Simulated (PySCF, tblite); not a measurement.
# C₃H₆Cl₂GaN: geometry, infrared bands and NMR shifts

Aim: predict the infrared bands and NMR shifts of C₃H₆Cl₂GaN (`CC#[C][Ga-]([NH3+])([Cl])[Cl]`).

The runs use tblite 0.8.0 and PySCF 2.14.0, with density-fitted response routines of our own; the level of theory stands in each step. All values are computed, except where a source is named. Atoms count from 0, in the outputs and in this text.

**1. Starting geometry**

13 atoms, charge 0, multiplicity 1; geometry from: force field or distance geometry start.

Bonds of the start (Å): C0–C1 1.45, C1–C2 1.22, C2–Ga3 1.94, Ga3–N4 1.91, Ga3–Cl5 2.20, Ga3–Cl6 2.20, C0–H7 1.11, C0–H8 1.11, C0–H9 1.12, N4–H10 1.04, N4–H11 1.05, N4–H12 1.04.

**2. Geometry optimisation with GFN2-xTB**

Job settings and geometry (Å):

```
{"job": {"kind": "relax", "xc": "GFN2-xTB", "basis": "xTB"}, "charge": 0, "multiplicity": 1}
C     -2.981400    -0.772400    -0.020400
C     -1.651900    -0.192500     0.062300
C     -0.531400     0.271000     0.150800
Ga     1.246000     1.043100     0.260700
N      2.541900    -0.339100    -0.015600
Cl     1.533200     1.905600     2.268400
Cl     1.482200     2.607100    -1.262700
H     -3.685000    -0.001700    -0.411300
H     -2.968300    -1.648300    -0.699500
H     -3.328700    -1.092500     0.992600
H      2.433400    -1.086800     0.696600
H      2.405700    -0.758500    -0.969000
H      3.499900     0.065500     0.050800
```

Started as:

```bash
OMP_NUM_THREADS=1 python probes_run.py task.json out
```

One launch serves the whole session: the jobs run in the order shown.

Output:

```text
step      E/eV     max force
  0    -619.25784    3.060
  1    -619.46414    2.276
  2    -619.53718    4.504
  3    -619.68563    0.766
  4    -619.71514    0.587
  5    -619.74629    0.376
  6    -619.75922    0.334
  7    -619.77001    0.202
  8    -619.77350    0.156
  9    -619.77523    0.111
 10    -619.77614    0.070
 11    -619.77673    0.059
 12    -619.77742    0.073
 13    -619.77814    0.090
 14    -619.77879    0.092
 15    -619.77938    0.068
 16    -619.77997    0.079
 17    -619.78061    0.076
 18    -619.78123    0.059
 19    -619.78168    0.051
 20    -619.78194    0.040
 21    -619.78210    0.037
 22    -619.78220    0.027
 23    -619.78228    0.023
 24    -619.78238    0.029
 25    -619.78250    0.045
 26    -619.78269    0.060
 27    -619.78294    0.069
 28    -619.78328    0.067
 29    -619.78363    0.044
 30    -619.78387    0.032
 31    -619.78397    0.022
 32    -619.78400    0.020
 33    -619.78403    0.020
 34    -619.78407    0.018
 35    -619.78413    0.018
 36    -619.78418    0.014
 37    -619.78420    0.011
 38    -619.78422    0.010
```

Step by step: (not every step is listed)

| step | energy from step 0 (eV) | largest force (eV/Å) |
| --- | --- | --- |
| 0 | 0.0000 | 3.0604 |
| 1 | -0.2063 | 2.2761 |
| 2 | -0.2793 | 4.5044 |
| 3 | -0.4278 | 0.7664 |
| 4 | -0.4573 | 0.5868 |
| 5 | -0.4885 | 0.3764 |
| 6 | -0.5014 | 0.3344 |
| 7 | -0.5122 | 0.2019 |
| 8 | -0.5157 | 0.1555 |
| 10 | -0.5183 | 0.0700 |
| 12 | -0.5196 | 0.0732 |
| 14 | -0.5209 | 0.0924 |
| 16 | -0.5221 | 0.0786 |
| 18 | -0.5234 | 0.0591 |
| 20 | -0.5241 | 0.0400 |
| 22 | -0.5244 | 0.0269 |
| 24 | -0.5245 | 0.0291 |
| 26 | -0.5249 | 0.0599 |
| 28 | -0.5254 | 0.0672 |
| 30 | -0.5260 | 0.0321 |
| 32 | -0.5262 | 0.0201 |
| 33 | -0.5262 | 0.0195 |
| 34 | -0.5262 | 0.0178 |
| 35 | -0.5263 | 0.0177 |
| 36 | -0.5263 | 0.0142 |
| 37 | -0.5264 | 0.0110 |
| 38 | -0.5264 | 0.0100 |

Close pairs (by a distance rule), those that changed most:

| bond | before (Å) | after (Å) | change (Å) |
| --- | --- | --- | --- |
| Ga3–N4 | 1.915 | 2.240 | +0.325 |
| Ga3–Cl5 | 2.204 | 2.099 | -0.105 |
| Ga3–Cl6 | 2.196 | 2.098 | -0.098 |
| N4–H11 | 1.050 | 1.018 | -0.032 |
| C0–H9 | 1.118 | 1.090 | -0.028 |
| C0–H7 | 1.114 | 1.089 | -0.025 |
| N4–H12 | 1.042 | 1.019 | -0.023 |
| N4–H10 | 1.038 | 1.018 | -0.020 |

The next job starts from the end point, and lists it.

**3. Infrared spectrum with GFN2-xTB**

Job settings and geometry (Å):

```
{"job": {"kind": "ir", "xc": "GFN2-xTB", "basis": "xTB"}, "charge": 0, "multiplicity": 1}
C     -3.003852    -0.792970    -0.022744
C     -1.695802    -0.180600     0.076239
C     -0.581689     0.286151     0.146534
Ga     1.078523     1.301187     0.322749
N      2.550562    -0.351038    -0.023408
Cl     1.670111     1.847196     2.260793
Cl     1.617456     2.542326    -1.281132
H     -3.718637    -0.071064    -0.416291
H     -2.966780    -1.652235    -0.691834
H     -3.337291    -1.119983     0.961715
H      2.456327    -1.084286     0.676558
H      2.436673    -0.763264    -0.947267
H      3.490009     0.039067     0.041767
```

Output:

```text
mode    cm-1     km/mol
  1     -33.2      0.04
  2      43.7      0.02
  3      50.6      7.81
  4      80.0      0.19
  5      92.1      4.10
  6      96.2      4.16
  7     109.1      2.68
  8     175.2     31.02
  9     186.4     33.43
 10     260.3     16.15
 11     299.8      3.12
 12     313.8      4.26
 13     323.5      2.75
 14     371.9      3.16
 15     381.7      4.69
 16     413.6    183.73
 17     426.4    157.12
 18    1012.2      7.01
 19    1016.2      5.42
 20    1040.3      0.64
 21    1198.6    293.97
 22    1380.1      1.92
 23    1447.1      6.57
 24    1449.2      7.75
 25    1476.7     46.36
 26    1478.2     40.06
 27    2266.8    156.69
 28    3005.9     18.69
 29    3007.5     16.50
 30    3013.6     22.27
 31    3348.0     61.07
 32    3369.7     20.47
 33    3379.7      8.87
```

The strongest bands and the atoms that carry them (share of the mass-weighted mode):

| cm⁻¹ | km/mol | atoms |
| --- | --- | --- |
| 186 | 33.4 | C2 57 %, C1 15 % |
| 414 | 183.7 | H11 30 %, H10 29 %, Ga3 17 % |
| 426 | 157.1 | H12 35 %, Ga3 18 %, H10 11 % |
| 1199 | 294.0 | H12 29 %, H10 28 %, H11 28 %, N4 16 % |
| 1477 | 46.4 | H10 48 %, H11 37 % |
| 1478 | 40.1 | H12 54 %, H11 26 %, H10 14 % |
| 2267 | 156.7 | C1 56 %, C2 43 % |
| 3348 | 61.1 | H12 74 %, H10 12 %, H11 11 % |

**4. Shielding tensors: PBE0/pcSseg-1**

Settings changed since step 3:

```diff
@@ -1,2 +1,2 @@
-{"job": {"kind": "ir", "xc": "GFN2-xTB", "basis": "xTB"}, "charge": 0, "multiplicity": 1}
+{"job": {"kind": "nmr", "xc": "PBE0", "basis": "pcSseg-1"}, "charge": 0, "multiplicity": 1}
 C     -3.003852    -0.792970    -0.022744
```

With the program's defaults for keys left out, this is: GIAO PBE0/pcSseg-1 NMR shielding, non-relativistic, gas phase.

Output:

```text
coarse grid: 55544 points
cycle   1  E = -3016.8711039537  dE =  7.986e-02  |g| = 1.117e+00  |ddm| = 3.806e+00
cycle   2  E = -3016.7993154275  dE =  7.179e-02  |g| = 1.346e+00  |ddm| = 1.828e+00
cycle   3  E = -3017.0153669809  dE = -2.161e-01  |g| = 8.905e-02  |ddm| = 1.098e+00
cycle   4  E = -3017.0164396000  dE = -1.073e-03  |g| = 3.178e-02  |ddm| = 1.085e-01
cycle   5  E = -3017.0166701262  dE = -2.305e-04  |g| = 4.909e-03  |ddm| = 3.526e-02
cycle   6  E = -3017.0166739031  dE = -3.777e-06  |g| = 3.130e-03  |ddm| = 6.095e-03
final grid: 113632 points
cycle   7  E = -3017.0166402561  dE =  5.761e-06  |g| = 5.754e-03  |ddm| = 6.319e-03
cycle   8  E = -3017.0166110276  dE =  2.923e-05  |g| = 1.226e-02  |ddm| = 1.197e-02
cycle   9  E = -3017.0166480036  dE = -3.698e-05  |g| = 1.152e-03  |ddm| = 8.437e-03
cycle  10  E = -3017.0166482951  dE = -2.914e-07  |g| = 8.364e-05  |ddm| = 8.916e-04
cycle  11  E = -3017.0166482965  dE = -1.458e-09  |g| = 7.002e-06  |ddm| = 8.030e-05
cycle  12  E = -3017.0166482966  dE = -2.092e-11  |g| = 2.150e-06  |ddm| = 9.972e-06
converged SCF energy = -3017.0166482966

GIAO shielding tensors (ppm)
atom      isotropic    diamagn.    paramagn.     s11        s22        s33       span
  0 C      181.136     251.496     -70.360    172.382    172.826    198.201     25.819
  1 C       77.496     272.424    -194.928    -25.220    -18.192    275.899    301.119
  2 C       96.101     267.064    -170.963      4.586     11.741    271.978    267.392
  3 Ga    1467.317    2640.008   -1172.691   1238.981   1548.528   1614.442    375.461
  4 N      223.207     317.185     -93.978    217.985    224.025    227.612      9.627
  5 Cl     966.133    1149.136    -183.003    897.450    959.980   1040.968    143.518
  6 Cl     966.044    1149.267    -183.223    897.495    959.745   1040.891    143.396
  7 H       29.675      27.266       2.409     24.396     28.076     36.551     12.155
  8 H       29.757      29.749       0.007     24.449     28.143     36.678     12.229
  9 H       29.699      28.159       1.540     24.334     28.138     36.626     12.292
 10 H       29.614      30.570      -0.956     23.714     25.836     39.293     15.579
 11 H       29.617      30.744      -1.127     23.717     25.832     39.302     15.586
 12 H       29.660      27.437       2.223     23.809     26.499     38.673     14.864
```

Wall time 54 s (1 thread of Arm Neoverse N1, shared host); peak memory 0.87 GiB.

The references, computed at this level on geometries of the same kind, shield at (ppm): 1H TMS 31.72, 13C TMS 186.9, 15N NH3 267.7, 35Cl HCl 950. Their shielding less the atom's gives the shift. The references are single molecules in the gas phase, so shifts against H2O, NH3, PH3, H3PO4 or CFCl3 are not on the usual liquid scales and can be off by tens of ppm. Atoms listed in one row are averaged.

| atoms | environment | σ (ppm) | δ (ppm) |
| --- | --- | --- | --- |
| C1 | alkyne carbon | 77.5 | 109.4 |
| C2 | alkyne carbon | 96.1 | 90.8 |
| C0 | propargylic methyl carbon | 181.1 | 5.8 |
| H10, H11, H12 | hydrogen on a donor nitrogen of a Lewis adduct | 29.63 | 2.09 |
| H7, H8, H9 | hydrogen on a propargylic methyl carbon | 29.71 | 2.01 |
| Ga3 | Ga bonded to C, 2 Cl, N | 1467 | – |
| N4 | donor nitrogen of a Lewis adduct | 223.2 | 44.5 |
| Cl5, Cl6 | chlorine bonded to Ga | 966 | -16 |

Charges from the same density, by scheme (e):

| atoms | Mulliken | IAO | Hirshfeld | ESP fit |
| --- | --- | --- | --- | --- |
| C0 | -0.15 | -0.44 | -0.10 | -0.53 |
| C1 | -0.21 | -0.01 | -0.04 | 0.20 |
| C2 | -0.47 | -0.39 | -0.25 | -0.51 |
| Ga3 | 1.04 | 0.74 | 0.40 | 0.67 |
| N4 | -0.49 | -0.60 | -0.18 | -0.89 |
| Cl5, Cl6 | -0.42 | -0.35 | -0.23 | -0.31 |

Mayer bond orders: C0–C1 1.15, C1–C2 2.72, C2–Ga3 0.79, Ga3–N4 0.31, Ga3–Cl5 0.91, Ga3–Cl6 0.91.

**5. What came out**

```
                                                                quantity                  value
                               strongest single infrared mode (GFN2-xTB)  1199 cm⁻¹, 294 km/mol
                                            zero-point energy (GFN2-xTB)          52.2 kcal/mol
                                  13C shifts against TMS (PBE0/pcSseg-1)   109.4, 90.8, 5.8 ppm
  1H shifts against TMS (PBE0/pcSseg-1, means over atoms taken as alike)         2.09, 2.01 ppm
                                  15N shifts against NH3 (PBE0/pcSseg-1)               44.5 ppm
35Cl shifts against HCl (PBE0/pcSseg-1, means over atoms taken as alike)                -16 ppm
                                        shieldings of Ga (PBE0/pcSseg-1)         Ga3 1467.3 ppm
```

What this shows: The optimisation took 38 steps and gained 0.526 eV; among the close pairs (by a distance rule), Ga3–N4 changed most, from 1.915 to 2.240 Å. The lowest mode is imaginary (33i cm⁻¹), so the xTB geometry is not a minimum. The strongest single mode, at 1199 cm⁻¹, moves mainly H12, H10 and H11. Unscaled tight-binding wavenumbers are off by several per cent, some by more. Its intensities can rank the bands wrongly. At PBE0/pcSseg-1: The widest tensor belongs to Ga3: span 375 ppm, with a paramagnetic part of -1173 ppm. Spin-orbit coupling is left out, which matters for shieldings and couplings at and beside the heavy atoms.
